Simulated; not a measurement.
# CH7FGe2: ladder of methods at one geometry in Python

How do the methods compare on CH7FGe2, in result and in cost? A script is to give a ladder of methods at one geometry; the system is CH7FGe2.

All numbers are computed with an electronic-structure code through its Python package. The levels of theory stand in the script.

## Step 1: The structure

Bond lengths: F1–C2 1.381 Å, C2–Ge3 1.944 Å, C2–Ge4 1.944 Å, C2–H5 1.109 Å, Ge3–H6 1.550 Å, Ge3–H7 1.550 Å, Ge3–H8 1.550 Å, Ge4–H9 1.550 Å, Ge4–H10 1.550 Å, Ge4–H11 1.550 Å. Angles (14 of 18 angles, heavy atoms first): F1–C2–Ge3 109.5°, F1–C2–Ge4 109.5°, Ge3–C2–Ge4 109.4°, F1–C2–H5 109.5°, Ge3–C2–H5 109.5°, Ge4–C2–H5 109.5°, C2–Ge3–H6 109.4°, C2–Ge3–H7 109.3°, C2–Ge3–H8 109.4°, C2–Ge4–H9 109.4°, C2–Ge4–H10 109.4°, C2–Ge4–H11 109.4°, H6–Ge3–H7 109.6°, H6–Ge3–H8 109.6°.

The script holds or builds the structure itself.

## Step 2: The script

The input, methods.py:

```python
# -*- coding: utf-8 -*-
"""CH7FGe2 at several levels of theory."""

from dataclasses import dataclass

import dft as az
from ase import Atoms


@dataclass
class Options:
    basis_set: str = "def2-SVP"


settings = Options()


def main():
    atoms = Atoms(["F", "C", "Ge", "Ge", "H", "H", "H", "H", "H", "H", "H"], positions=[
        (0.1681, -1.3239, -1.4684),
        (0.2049, -0.1062, -0.8171),
        (-1.5696, 0.3268, -0.1513),
        (1.4476, -0.2061, 0.6746),
        (0.5375, 0.6819, -1.5235),
        (-2.5604, 0.4066, -1.3404),
        (-1.5245, 1.6925, 0.5803),
        (-2.0307, -0.7748, 0.8368),
        (2.8623, -0.5512, 0.144),
        (1.4852, 1.1609, 1.4042),
        (0.9794, -1.3065, 1.6608),
    ])
    system = az.Crystal.molecule_from_ase(atoms)

    model = system.calculation().basis(gaussian=settings.basis_set)

    methods = ["mp2", "ccsd", "ccsd_t"]
    reports = [model.correlation(m).run(threads=1).report for m in methods]
    print(f"Hartree-Fock reference {reports[0]['reference_energy_ev'] / 27.211386246:.6f} Ha")
    best = reports[-1]["free_energy_ev"] - reports[-1]["reference_energy_ev"]
    for method, each in zip(methods, reports):
        gained = each["free_energy_ev"] - each["reference_energy_ev"]
        print(f"{method:8s} total {each['free_energy_ev'] / 27.211386246:.6f} Ha  correlation {gained:9.4f} eV  ({100 * gained / best:.1f} % of the last)")


if __name__ == "__main__":
    main()
```

## Step 3: What the engine is handed

The package turns the script's settings into the engine's input (first run):

```yaml
crystal:
  periodic: [false, false, false]
  atoms:
    - { symbol: F, position_ang: [0.1681, -1.3239, -1.4684] }
    - { symbol: C, position_ang: [0.2049, -0.1062, -0.8171] }
    - { symbol: Ge, position_ang: [-1.5696, 0.3268, -0.1513] }
    - { symbol: Ge, position_ang: [1.4476, -0.2061, 0.6746] }
    - { symbol: H, position_ang: [0.5375, 0.6819, -1.5235] }
    - { symbol: H, position_ang: [-2.5604, 0.4066, -1.3404] }
    - { symbol: H, position_ang: [-1.5245, 1.6925, 0.5803] }
    - { symbol: H, position_ang: [-2.0307, -0.7748, 0.8368] }
    - { symbol: H, position_ang: [2.8623, -0.5512, 0.144] }
    - { symbol: H, position_ang: [1.4852, 1.1609, 1.4042] }
    - { symbol: H, position_ang: [0.9794, -1.3065, 1.6608] }
basis:
  gaussian:
    orbitals: def2-SVP
correlation:
  method: mp2
```

## Step 4: Launch

On the command line:

```console
$ python methods.py
```

What it wrote:

```text
Hartree-Fock reference -4291.433327 Ha
mp2      total -4292.231970 Ha  correlation  -21.7322 eV  (93.6 % of the last)
ccsd     total -4292.265137 Ha  correlation  -22.6347 eV  (97.4 % of the last)
ccsd_t   total -4292.286937 Ha  correlation  -23.2279 eV  (100.0 % of the last)
```

It took 73 s on 1 thread of Arm Neoverse V2, shared host; peak memory 0.84 GiB.

## Step 5: What changed from run to run

The engine's inputs for the other runs:

Run 2, against run 1:

```diff
@@ -19 +19 @@
-  method: mp2
+  method: ccsd
```

Run 3, against run 1:

```diff
@@ -19 +19 @@
-  method: mp2
+  method: ccsd_t
```

## Step 6: Run by run

One row for each of the 3 runs:

| run | method | energy (eV) | iterations in all | CPU time (s) |
| --- | --- | --- | --- | --- |
| 1 | mp2 | -116797.5820 | 12 | 3.5 |
| 2 | ccsd | -116798.4845 | 18 | 20 |
| 3 | ccsd_t | -116799.0777 | 18 | 49 |

Correlation energies (total less mean field):

| method | correlation (eV) | share of the last | miss against the last (eV) | CPU time (s) |
| --- | --- | --- | --- | --- |
| mp2 | -21.732 | 93.6 % | +1.496 | 3.5 |
| ccsd | -22.635 | 97.4 % | +0.593 | 20 |
| ccsd_t | -23.228 | 100.0 % | +0.000 | 49 |

## Step 7: Outcome

| quantity | value |
| --- | --- |
| runs compared | 3 |
| correlation energy, last run | -23.228 eV |

In words: mp2 catches 94 % of the correlation energy of ccsd_t. The dearest, run 3 (ccsd_t), took some 14 times as long as run 1 (mp2). Reading the output:
- The geometry is a force-field or estimated start, not a minimum of this method, and the basis set is short of its limit. A lower total doesn't mark the better method: functionals have no common bound, and MP2 and coupled cluster aren't variational.
- Inner cores stay frozen; a filled d shell under the valence of the heavier atoms is correlated with it.
